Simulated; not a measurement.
# K started in the widest void in zincblende InP, 65 atoms, charge +1, part 3 of 4

PAW. Earlier steps stand in the parts before.

**4. Nudged elastic band for the jump**

in.yaml reads:

```yaml
crystal:
  lattice:
    - [11.756020, 0.000000, 0.000000]
    - [0.000000, 11.756020, 0.000000]
    - [0.000000, 0.000000, 11.756020]
  atoms:
    - { symbol: In, position: [0.000826, 0.000642, 0.000991] }
    - { symbol: In, position: [0.996674, 0.996437, 0.497641] }
    - { symbol: In, position: [0.996804, 0.497413, 0.996862] }
    - { symbol: In, position: [0.999515, 0.500209, 0.500643] }
    - { symbol: In, position: [0.497687, 0.996508, 0.996787] }
    - { symbol: In, position: [0.500370, 0.999336, 0.500573] }
    - { symbol: In, position: [0.500326, 0.500100, 0.999923] }
    - { symbol: In, position: [0.515586, 0.515141, 0.515655] }
    - { symbol: In, position: [0.249980, 0.249786, 0.000160] }
    - { symbol: In, position: [0.235439, 0.235230, 0.515545] }
    - { symbol: In, position: [0.251909, 0.752950, 0.997190] }
    - { symbol: In, position: [0.249787, 0.750380, 0.500614] }
    - { symbol: In, position: [0.753138, 0.251706, 0.997111] }
    - { symbol: In, position: [0.750703, 0.249521, 0.500598] }
    - { symbol: In, position: [0.749355, 0.749149, 0.001207] }
    - { symbol: In, position: [0.753584, 0.753442, 0.498099] }
    - { symbol: In, position: [0.249909, 0.999647, 0.250096] }
    - { symbol: In, position: [0.251719, 0.996745, 0.753550] }
    - { symbol: In, position: [0.235474, 0.514958, 0.236017] }
    - { symbol: In, position: [0.249856, 0.500183, 0.750686] }
    - { symbol: In, position: [0.753230, 0.996734, 0.251801] }
    - { symbol: In, position: [0.749415, 0.000788, 0.749615] }
    - { symbol: In, position: [0.750687, 0.500098, 0.249947] }
    - { symbol: In, position: [0.753558, 0.497884, 0.753734] }
    - { symbol: In, position: [0.999883, 0.249702, 0.250082] }
    - { symbol: In, position: [0.996901, 0.251536, 0.753554] }
    - { symbol: In, position: [0.996941, 0.752992, 0.251878] }
    - { symbol: In, position: [0.001000, 0.749284, 0.749651] }
    - { symbol: In, position: [0.515193, 0.235218, 0.236008] }
    - { symbol: In, position: [0.500385, 0.249619, 0.750736] }
    - { symbol: In, position: [0.500336, 0.750389, 0.249957] }
    - { symbol: In, position: [0.497917, 0.753303, 0.753681] }
    - { symbol: P, position: [0.125414, 0.125164, 0.125509] }
    - { symbol: P, position: [0.114421, 0.114233, 0.634754] }
    - { symbol: P, position: [0.114823, 0.634279, 0.114746] }
    - { symbol: P, position: [0.125276, 0.624330, 0.624715] }
    - { symbol: P, position: [0.634499, 0.114590, 0.114710] }
    - { symbol: P, position: [0.624512, 0.125103, 0.624674] }
    - { symbol: P, position: [0.624526, 0.624300, 0.125533] }
    - { symbol: P, position: [0.635891, 0.635812, 0.635952] }
    - { symbol: P, position: [0.375058, 0.374914, 0.123804] }
    - { symbol: P, position: [0.374912, 0.374686, 0.626629] }
    - { symbol: P, position: [0.374870, 0.874756, 0.125357] }
    - { symbol: P, position: [0.374800, 0.874888, 0.624929] }
    - { symbol: P, position: [0.874950, 0.374597, 0.125319] }
    - { symbol: P, position: [0.875005, 0.374646, 0.624942] }
    - { symbol: P, position: [0.875004, 0.874722, 0.123810] }
    - { symbol: P, position: [0.875094, 0.874884, 0.626505] }
    - { symbol: P, position: [0.375119, 0.123357, 0.375124] }
    - { symbol: P, position: [0.374764, 0.125080, 0.875030] }
    - { symbol: P, position: [0.375051, 0.626447, 0.375161] }
    - { symbol: P, position: [0.374906, 0.624467, 0.875133] }
    - { symbol: P, position: [0.874860, 0.125034, 0.374854] }
    - { symbol: P, position: [0.874880, 0.123501, 0.875215] }
    - { symbol: P, position: [0.875031, 0.624563, 0.374984] }
    - { symbol: P, position: [0.875092, 0.626154, 0.875241] }
    - { symbol: P, position: [0.123486, 0.374978, 0.375106] }
    - { symbol: P, position: [0.125314, 0.374527, 0.874973] }
    - { symbol: P, position: [0.125304, 0.874600, 0.374883] }
    - { symbol: P, position: [0.123750, 0.874686, 0.875253] }
    - { symbol: P, position: [0.626670, 0.374851, 0.375178] }
    - { symbol: P, position: [0.624681, 0.374763, 0.875059] }
    - { symbol: P, position: [0.624757, 0.874890, 0.374948] }
    - { symbol: P, position: [0.626361, 0.874763, 0.875158] }
    - { symbol: K, position: [0.375362, 0.375163, 0.375737] }
  symmetry: { detect: false }
kpoints:
  mp_grid: { grid: [1, 1, 1], shift: [0.25, 0.25, 0.25] }
hamiltonian:
  xc: pbesol
total_charge: 1
scf:
  occupations: { method: fermi_dirac, width: 0.01 }
neb:
  images: 5
  f_tol: 0.06
  max_iterations: 90
  relax_end_points: true
  final_atoms:
    - { symbol: In, position: [0.000826, 0.000642, 0.000991] }
    - { symbol: In, position: [0.996674, 0.996437, 0.497641] }
    - { symbol: In, position: [0.996804, 0.497413, 0.996862] }
    - { symbol: In, position: [0.999515, 0.500209, 0.500643] }
    - { symbol: In, position: [0.497687, 0.996508, 0.996787] }
    - { symbol: In, position: [0.500370, 0.999336, 0.500573] }
    - { symbol: In, position: [0.500326, 0.500100, 0.999923] }
    - { symbol: In, position: [0.515586, 0.515141, 0.515655] }
    - { symbol: In, position: [0.249980, 0.249786, 0.000160] }
    - { symbol: In, position: [0.235439, 0.235230, 0.515545] }
    - { symbol: In, position: [0.251909, 0.752950, 0.997190] }
    - { symbol: In, position: [0.249787, 0.750380, 0.500614] }
    - { symbol: In, position: [0.753138, 0.251706, 0.997111] }
    - { symbol: In, position: [0.750703, 0.249521, 0.500598] }
    - { symbol: In, position: [0.749355, 0.749149, 0.001207] }
    - { symbol: In, position: [0.753584, 0.753442, 0.498099] }
    - { symbol: In, position: [0.249909, 0.999647, 0.250096] }
    - { symbol: In, position: [0.251719, 0.996745, 0.753550] }
    - { symbol: In, position: [0.235474, 0.514958, 0.236017] }
    - { symbol: In, position: [0.249856, 0.500183, 0.750686] }
    - { symbol: In, position: [0.753230, 0.996734, 0.251801] }
    - { symbol: In, position: [0.749415, 0.000788, 0.749615] }
    - { symbol: In, position: [0.750687, 0.500098, 0.249947] }
    - { symbol: In, position: [0.753558, 0.497884, 0.753734] }
    - { symbol: In, position: [0.999883, 0.249702, 0.250082] }
    - { symbol: In, position: [0.996901, 0.251536, 0.753554] }
    - { symbol: In, position: [0.996941, 0.752992, 0.251878] }
    - { symbol: In, position: [0.001000, 0.749284, 0.749651] }
    - { symbol: In, position: [0.515193, 0.235218, 0.236008] }
    - { symbol: In, position: [0.500385, 0.249619, 0.750736] }
    - { symbol: In, position: [0.500336, 0.750389, 0.249957] }
    - { symbol: In, position: [0.497917, 0.753303, 0.753681] }
    - { symbol: P, position: [0.125414, 0.125164, 0.125509] }
    - { symbol: P, position: [0.114421, 0.114233, 0.634754] }
    - { symbol: P, position: [0.114823, 0.634279, 0.114746] }
    - { symbol: P, position: [0.125276, 0.624330, 0.624715] }
    - { symbol: P, position: [0.634499, 0.114590, 0.114710] }
    - { symbol: P, position: [0.624512, 0.125103, 0.624674] }
    - { symbol: P, position: [0.624526, 0.624300, 0.125533] }
    - { symbol: P, position: [0.635891, 0.635812, 0.635952] }
    - { symbol: P, position: [0.375058, 0.374914, 0.123804] }
    - { symbol: P, position: [0.374912, 0.374686, 0.626629] }
    - { symbol: P, position: [0.374870, 0.874756, 0.125357] }
    - { symbol: P, position: [0.374800, 0.874888, 0.624929] }
    - { symbol: P, position: [0.874950, 0.374597, 0.125319] }
    - { symbol: P, position: [0.875005, 0.374646, 0.624942] }
    - { symbol: P, position: [0.875004, 0.874722, 0.123810] }
    - { symbol: P, position: [0.875094, 0.874884, 0.626505] }
    - { symbol: P, position: [0.375119, 0.123357, 0.375124] }
    - { symbol: P, position: [0.374764, 0.125080, 0.875030] }
    - { symbol: P, position: [0.375051, 0.626447, 0.375161] }
    - { symbol: P, position: [0.374906, 0.624467, 0.875133] }
    - { symbol: P, position: [0.874860, 0.125034, 0.374854] }
    - { symbol: P, position: [0.874880, 0.123501, 0.875215] }
    - { symbol: P, position: [0.875031, 0.624563, 0.374984] }
    - { symbol: P, position: [0.875092, 0.626154, 0.875241] }
    - { symbol: P, position: [0.123486, 0.374978, 0.375106] }
    - { symbol: P, position: [0.125314, 0.374527, 0.874973] }
    - { symbol: P, position: [0.125304, 0.874600, 0.374883] }
    - { symbol: P, position: [0.123750, 0.874686, 0.875253] }
    - { symbol: P, position: [0.626670, 0.374851, 0.375178] }
    - { symbol: P, position: [0.624681, 0.374763, 0.875059] }
    - { symbol: P, position: [0.624757, 0.874890, 0.374948] }
    - { symbol: P, position: [0.626361, 0.874763, 0.875158] }
    - { symbol: K, position: [0.250362, 0.250163, 0.250737] }
```

Command:

```bash
> dft run in.yaml --threads 4 --pin off --max-ram 38950MiB --runs-dir r --events-out ev --progress --plain --backend cuda --devices 0, --max-vram 37GiB
```

The program printed:

```text
Pseudopotentials: kind: paw
Functional definition: PBEsol
  exchange = pbesol_x
  correlation = pbesol_c
parallel-image band execution: 3 concurrent image workers
NEB image 0
Crystal: 65 atoms, lattice volume = 1624.729 Å³
Basis set: ecut = 420 eV, 31559 PW (Γ), exchange–correlation on 160×160×160 points (8 copies of the dense FFT grid, shifted against one another)
Bands: 357, of which v1, the nominal top of the filled ones, is band 292 counted from 1 (291 counted from 0)
Symmetry: 1 space group operations
k-points: 1
Non-local potential: In, projectors of the file, l = 0: 2, l = 1: 2, l = 2: 2, l = 3: 2
Non-local potential: P, projectors of the file, l = 0: 2, l = 1: 2, l = 2: 2
Non-local potential: K, projectors of the file, l = 0: 3, l = 1: 2, l = 2: 2
PAW form: soft (Blöchl's): semilocal exchange-correlation on the pseudo side does not see the compensation charge
PAW frozen core: In, regenerated for the run's functional, and the local potential with it (the file was generated under x = pbe(κ = 0.804, μ = 0.2195149727645171), c = pbe(β = 0.06672455060314922))
PAW frozen core: P, regenerated for the run's functional, and the local potential with it (the file was generated under x = pbe(κ = 0.804, μ = 0.2195149727645171), c = pbe(β = 0.06672455060314922))
PAW frozen core: K, regenerated for the run's functional, and the local potential with it (the file was generated under x = pbe(κ = 0.804, μ = 0.2195149727645171), c = pbe(β = 0.06672455060314922))
PAW one-centre angular grid: In, 590 points (default); XC on 64 Gauss nodes
PAW one-centre angular grid: P, 110 points (default); XC on 64 Gauss nodes
PAW one-centre angular grid: K, 110 points (default); XC on 64 Gauss nodes
Initial density: superposition of atomic densities (neutral atoms scaled as one to the charged cell's electrons: chi_scale 0, normalization atom), corrected by the library's trained network
Initial wavefunctions: pseudopotential atomic-orbital guess
Functional: x = pbesol(κ = 0.804, μ = 0.12345679012345678), c = pbesol(β = 0.046)
SCF iter   1: F=—  HF=-202030.128716 eV  |F-HF|=—  |Δ(HF+E_count)|=         —  Δρ=5.73e-3  dr2=1.13e0  ethr=1.77e-3  ⟨swp⟩=8.0  Hψ=1494  notcnv=0  defer=7
preconditioner: auto → Resta (q_TF=auto, 2.301 Å⁻¹)  ε∞=3.8  [insulator: Δε(μ)=1.540 eV  Ē_g=13.268 eV  σ=0.010 eV  W_gap=1.00  n_scr=340 (ndim 8)  ℏωp=22.2 eV  f_vac=0.019  D(μ)=0.00/eV (n_scr^D=0)  ε∞_Penn≈3.8]
SCF iter   2: F=—  HF=-202029.825240 eV  |F-HF|=—  |Δ(HF+E_count)|=   3.03e-1  Δρ=2.27e-3  dr2=1.44e-1  ethr=1.94e-4  ⟨swp⟩=3.0  Hψ=514  notcnv=0  defer=60
[... 5 lines of SCF cycles left out ...]
SCF iter   8: F=—  HF=-202029.797162 eV  |F-HF|=—  |Δ(HF+E_count)|=   2.46e-7  Δρ=1.67e-6  dr2=1.22e-7  ethr=1.71e-11  ⟨swp⟩=5.0  Hψ=1064  notcnv=0
SCF iter   9: F=-202029.797162 eV  HF=-202029.797162 eV  |F-HF|=8.73e-10  |Δ(HF+E_count)|=   1.34e-8  Δρ=4.08e-7  dr2=7.67e-9  ethr=1.71e-11  ⟨swp⟩=4.0  Hψ=1015  notcnv=0
SCF 1 converged in 9 iterations: F = -202029.797162 eV  dr2 = 7.67e-9
NSCF: frozen V_eff on 1 k-points
NEB image 6
SCF iter   1: F=—  HF=-202028.581457 eV  |F-HF|=—  |Δ(HF+E_count)|=         —  Δρ=5.72e-3  dr2=1.11e0  ethr=1.77e-3  ⟨swp⟩=8.0  Hψ=1510  notcnv=0  defer=8
preconditioner: auto → Resta (q_TF=auto, 2.301 Å⁻¹)  ε∞=3.8  [insulator: Δε(μ)=1.526 eV  Ē_g=13.258 eV  σ=0.010 eV  W_gap=1.00  n_scr=340 (ndim 8)  ℏωp=22.2 eV  f_vac=0.021  D(μ)=0.00/eV (n_scr^D=0)  ε∞_Penn≈3.8]
SCF iter   2: F=—  HF=-202028.279371 eV  |F-HF|=—  |Δ(HF+E_count)|=   3.02e-1  Δρ=2.29e-3  dr2=1.45e-1  ethr=1.91e-4  ⟨swp⟩=3.0  Hψ=492  notcnv=0  defer=60
[... 5 lines of SCF cycles left out ...]
SCF iter   8: F=—  HF=-202028.252481 eV  |F-HF|=—  |Δ(HF+E_count)|=   2.70e-7  Δρ=2.21e-6  dr2=1.57e-7  ethr=3.14e-10  ⟨swp⟩=3.0  Hψ=444  notcnv=0  defer=60
SCF iter   9: F=-202028.252481 eV  HF=-202028.252481 eV  |F-HF|=1.16e-9  |Δ(HF+E_count)|=   9.89e-8  Δρ=7.50e-7  dr2=2.14e-8  ethr=1.71e-11  ⟨swp⟩=4.0  Hψ=1020  notcnv=0
NSCF: frozen V_eff on 1 k-points
NEB end point (image 0): max|allowed force component| = 2.233e-2 eV/Å (the criterion of neb.relax_end_points is 1.200e-2)
NEB end point (image 6): max|allowed force component| = 1.252e0 eV/Å (the criterion of neb.relax_end_points is 1.200e-2)
NEB image 0, for its relaxation
Initial density: handed on by an earlier stage of this run
Initial wavefunctions: those handed on with the density
[... from here the SCF cycle lines were not kept, up to the last twenty ...]
preconditioner: auto → Resta (q_TF=auto, 2.301 Å⁻¹)  ε∞=3.8  [insulator: Δε(μ)=1.593 eV  Ē_g=13.196 eV  σ=0.010 eV  W_gap=1.00  n_scr=340 (ndim 8)  ℏωp=22.2 eV  f_vac=0.011  D(μ)=0.00/eV (n_scr^D=0)  ε∞_Penn≈3.8]
NEB image 0, for its relaxation
preconditioner: auto → Resta (q_TF=auto, 2.301 Å⁻¹)  ε∞=3.8  [insulator: Δε(μ)=1.595 eV  Ē_g=13.196 eV  σ=0.010 eV  W_gap=1.00  n_scr=340 (ndim 8)  ℏωp=22.2 eV  f_vac=0.011  D(μ)=0.00/eV (n_scr^D=0)  ε∞_Penn≈3.8]
NEB image 0, for its relaxation
NEB image 0
preconditioner: auto → Resta (q_TF=auto, 2.301 Å⁻¹)  ε∞=3.8  [insulator: Δε(μ)=1.594 eV  Ē_g=13.196 eV  σ=0.010 eV  W_gap=1.00  n_scr=340 (ndim 8)  ℏωp=22.2 eV  f_vac=0.011  D(μ)=0.00/eV (n_scr^D=0)  ε∞_Penn≈3.8]
NSCF: frozen V_eff on 1 k-points
NEB end point (image 0): relaxed in 11 SCF iterations, 0.000349 eV lower, largest move of an atom 0.003 Å; not tested for a saddle point
NEB image 6, for its relaxation
preconditioner: auto → Resta (q_TF=auto, 2.301 Å⁻¹)  ε∞=3.8  [insulator: Δε(μ)=1.573 eV  Ē_g=13.185 eV  σ=0.010 eV  W_gap=1.00  n_scr=340 (ndim 8)  ℏωp=22.2 eV  f_vac=0.012  D(μ)=0.00/eV (n_scr^D=0)  ε∞_Penn≈3.8]
NEB image 6, for its relaxation
preconditioner: auto → Resta (q_TF=auto, 2.301 Å⁻¹)  ε∞=3.8  [insulator: Δε(μ)=1.643 eV  Ē_g=13.197 eV  σ=0.010 eV  W_gap=1.00  n_scr=340 (ndim 8)  ℏωp=22.2 eV  f_vac=0.011  D(μ)=0.00/eV (n_scr^D=0)  ε∞_Penn≈3.8]
NEB image 6, for its relaxation
preconditioner: auto → Resta (q_TF=auto, 2.301 Å⁻¹)  ε∞=3.8  [insulator: Δε(μ)=1.647 eV  Ē_g=13.194 eV  σ=0.010 eV  W_gap=1.00  n_scr=340 (ndim 8)  ℏωp=22.2 eV  f_vac=0.011  D(μ)=0.00/eV (n_scr^D=0)  ε∞_Penn≈3.8]
NEB image 6, for its relaxation
preconditioner: auto → Resta (q_TF=auto, 2.301 Å⁻¹)  ε∞=3.8  [insulator: Δε(μ)=1.652 eV  Ē_g=13.192 eV  σ=0.010 eV  W_gap=1.00  n_scr=340 (ndim 8)  ℏωp=22.2 eV  f_vac=0.011  D(μ)=0.00/eV (n_scr^D=0)  ε∞_Penn≈3.8]
NEB image 6, for its relaxation
preconditioner: auto → Resta (q_TF=auto, 2.301 Å⁻¹)  ε∞=3.8  [insulator: Δε(μ)=1.653 eV  Ē_g=13.192 eV  σ=0.010 eV  W_gap=1.00  n_scr=340 (ndim 8)  ℏωp=22.2 eV  f_vac=0.011  D(μ)=0.00/eV (n_scr^D=0)  ε∞_Penn≈3.8]
NEB image 6, for its relaxation
NEB image 6
NSCF: frozen V_eff on 1 k-points
NEB end point (image 6): relaxed in 35 SCF iterations, 1.403812 eV lower, largest move of an atom 0.292 Å; not tested for a saddle point
NEB image 1
preconditioner: auto → Resta (q_TF=auto, 2.301 Å⁻¹)  ε∞=3.8  [insulator: Δε(μ)=1.537 eV  Ē_g=13.271 eV  σ=0.010 eV  W_gap=1.00  n_scr=340 (ndim 8)  ℏωp=22.2 eV  f_vac=0.019  D(μ)=0.00/eV (n_scr^D=0)  ε∞_Penn≈3.8]
NEB image 2
preconditioner: auto → Resta (q_TF=auto, 2.301 Å⁻¹)  ε∞=3.8  [insulator: Δε(μ)=1.538 eV  Ē_g=13.272 eV  σ=0.010 eV  W_gap=1.00  n_scr=340 (ndim 8)  ℏωp=22.2 eV  f_vac=0.020  D(μ)=0.00/eV (n_scr^D=0)  ε∞_Penn≈3.8]
NEB image 3
preconditioner: auto → Resta (q_TF=auto, 2.301 Å⁻¹)  ε∞=3.8  [insulator: Δε(μ)=1.552 eV  Ē_g=13.270 eV  σ=0.010 eV  W_gap=1.00  n_scr=340 (ndim 8)  ℏωp=22.2 eV  f_vac=0.020  D(μ)=0.00/eV (n_scr^D=0)  ε∞_Penn≈3.8]
NEB image 4
preconditioner: auto → Resta (q_TF=auto, 2.301 Å⁻¹)  ε∞=3.8  [insulator: Δε(μ)=1.575 eV  Ē_g=13.268 eV  σ=0.010 eV  W_gap=1.00  n_scr=340 (ndim 8)  ℏωp=22.2 eV  f_vac=0.020  D(μ)=0.00/eV (n_scr^D=0)  ε∞_Penn≈3.8]
NEB image 5
preconditioner: auto → Resta (q_TF=auto, 2.301 Å⁻¹)  ε∞=3.8  [insulator: Δε(μ)=1.595 eV  Ē_g=13.266 eV  σ=0.010 eV  W_gap=1.00  n_scr=340 (ndim 8)  ℏωp=22.2 eV  f_vac=0.020  D(μ)=0.00/eV (n_scr^D=0)  ε∞_Penn≈3.8]
NEB iter   1: max|band force component| = 1.684e0 eV/Å  barrier→ = 2.1693 eV  barrier← = 2.0281 eV  Δτ_max = 0.2000 Å  (66 SCF iters)
[... 10 lines left out ...]
NEB iter   2: max|band force component| = 5.413e-1 eV/Å  barrier→ = 1.2595 eV  barrier← = 1.1183 eV  Δτ_max = 0.0874 Å  (40 SCF iters)
[... 10 lines left out ...]
NEB iter   3: max|band force component| = 7.630e-2 eV/Å  barrier→ = 1.2155 eV  barrier← = 1.0743 eV  CI = image 3  Δτ_max = 0.0227 Å  (35 SCF iters)
[... 78 lines left out ...]
NEB iter   4: max|band force component| = 3.689e-2 eV/Å  barrier→ = 1.2069 eV  barrier← = 1.0657 eV  CI = image 3  Δτ_max = 0.0000 Å  (211 SCF iters)
SCF converged after 6 iterations
Free energy (F): -202028.590582 eV
Harris-Foulkes:  -202028.590582 eV  (|F-HF|=8.82e-9)
Internal energy: -202028.590582 eV  (E = F + TS)
E sigma→0 (E₀):  -202028.590582 eV
Fermi energy:    7.543875 eV
--- Per-component energies (eV) ---
  E_band       = -1766.955213
  E_kinetic    = 10285.989975
  E_local      = -45197.372498  (includes V_loc(G=0)·N_el)
  E_nonlocal   = 12901.343052
  E_hartree    = 17765.341681
  E_xc         = -8901.107906
  E_vxc        = -5283.932183  (∫ρ·V_xc dr)
  E_paw        = -149208.988179  (= ΣΔE_a)
  E_vpaw       = -10003.668927  (= ΣTr[D̂ρ^β])
  E_aug_tail   = 0.000920  (compensation charges beyond the density's cutoff)
  E_ewald      = -39682.929467
  E_core_change = 9.131839  (= ΣΔE_core)
  E_smearing   = -0.000000  (= −TS)
  E_closure    = -0.000000  (closes the sum)
  E_deformation_potential = 13.195133  (in the stress; not in F)
  Σ components = -202028.590582   (vs F -202028.590582, Δ=0.00e0)
--- Forces (eV/Å), atoms counted from 1 ---
  atom   1  In     0.01601915     0.01601705     0.01602893
  atom   2  In    -0.00916852    -0.00913316    -0.00604944
[... 5 atoms left out ...]
  atom   8  In    -0.00827579    -0.00816967    -0.00819533
[... 1 atom left out ...]
  atom  10  In     0.00542005     0.00541258     0.02146606
[... 8 atoms left out ...]
  atom  19  In     0.00558384     0.02156437     0.00537570
[... 9 atoms left out ...]
  atom  29  In     0.02166021     0.00560938     0.00537287
[... 3 atoms left out ...]
  atom  33  P     -0.01096232    -0.01095068    -0.01099095
[... 7 atoms left out ...]
  atom  41  P      0.00229710     0.00231902    -0.01434977
[... 7 atoms left out ...]
  atom  49  P      0.00225065    -0.01446848     0.00233953
[... 1 atom left out ...]
  atom  51  P      0.00228599    -0.00259180     0.00231410
[... 5 atoms left out ...]
  atom  57  P     -0.01445893     0.00225048     0.00232089
[... 7 atoms left out ...]
  atom  65  K      0.00571297     0.00569541     0.00572468
  max |Σ_I F_I| component: 2.42e-5 eV/Å
--- Band table (eV) ---
  k-point 0: bands = [... 280 lower levels ..., "5.9861", "5.9883", "6.0559", "6.0560", "6.0631", "6.0898", "6.0898", "6.3890", "6.4183", "6.4183", "6.7531", "6.7531", "8.3277", "8.4417", "8.6841", "8.6841", "8.9316", "9.0619", "9.0726", "9.0726", "9.1600", "9.2314", "9.2314", "9.3299", ... 53 higher levels ...]
--- NEB band (7 images, 4 band iterations, 352 SCF iterations, 46 more in tests of the images' electronic states and relaxations of end points) ---
  forward barrier  = 1.206929 eV
  backward barrier = 1.065711 eV
  lagrangian_above_aufbau_ev (what the smearing adds, to first order; not taken off the barriers): saddle image -0.000000 eV, end points -0.000000 and -0.000000 eV
  climbing image's point = a first-order saddle point (lowest curvatures found: -2.90 and 0.46 eV/Å²)
  energies are F+E_penalty+E_count in eV, relative to image 0
  image     s (Å)  Δ vs image 0  max|band force component| (eV/Å)
      0    0.0000      0.000000                                 —
      1    0.5480      0.204704                          1.720e-2
      2    1.0958      0.824937                          2.043e-2
  *   3    1.6436      1.206929                          2.165e-2
      4    2.1860      0.838948                          3.052e-2
      5    2.7286      0.297482                          3.689e-2
      6    3.2714      0.141218                                 —
  saddle-point geometry (image 3):
  cell:  # Å, volume = 1624.7291 Å³
    - [11.75602, 0.0, 0.0]
    - [0.0, 11.75602, 0.0]
    - [0.0, 0.0, 11.75602]
  atoms:
    - { symbol: In, position: [0.0064484717320235484, 0.006236545391382853, 0.0066165189790422995] }
    - { symbol: In, position: [0.9951671516642177, 0.994952526613584, 0.49830926942376946] }
[... 5 atoms left out ...]
    - { symbol: In, position: [0.49726597435363473, 0.49704968994209553, 0.497430598145101] }
[... 1 atom left out ...]
    - { symbol: In, position: [0.23727670789282657, 0.23706815981674237, 0.5271302250093903] }
[... 8 atoms left out ...]
    - { symbol: In, position: [0.23726856996815665, 0.5267419142597346, 0.23745112204615293] }
[... 9 atoms left out ...]
    - { symbol: In, position: [0.5269497875059942, 0.23705389756527753, 0.23745287086207098] }
[... 11 atoms left out ...]
    - { symbol: P, position: [0.38605757784288836, 0.3858449601445994, 0.11189061814547846] }
[... 7 atoms left out ...]
    - { symbol: P, position: [0.38605721853844693, 0.11150346405408999, 0.3862294291835699] }
[... 1 atom left out ...]
    - { symbol: P, position: [0.3729353895094285, 0.6251006195201404, 0.3731042222543348] }
[... 5 atoms left out ...]
    - { symbol: P, position: [0.11171436758422627, 0.385847604173439, 0.38622953762667495] }
[... 7 atoms left out ...]
    - { symbol: K, position: [0.3111259559501585, 0.31091624148273883, 0.311300994576701] }
```

Wall time 58 s (1 × NVIDIA H100 80GB HBM3 with 4 threads of AMD EPYC 7R13, shared host); peak host memory 2.4 GiB.

The converged band, image by image:

| image | path (Å) | energy (eV) | K65: x | y | z (Å) |
| --- | --- | --- | --- | --- | --- |
| 0 | 0.00 | 0.000 | 4.414 | 4.411 | 4.416 |
| 1 | 0.55 | 0.205 | 4.237 | 4.234 | 4.239 |
| 2 | 1.10 | 0.825 | 3.962 | 3.960 | 3.964 |
| 3 | 1.64 | 1.207 | 3.658 | 3.655 | 3.660 |
| 4 | 2.19 | 0.839 | 3.355 | 3.353 | 3.357 |
| 5 | 2.73 | 0.297 | 3.096 | 3.094 | 3.098 |
| 6 | 3.27 | 0.141 | 2.942 | 2.939 | 2.944 |


The barrier read from these images is 1.21 eV, at the single k point (¼, ¼, ¼) in a cell of 65 atoms.

(Continued in part 4 of 4.)
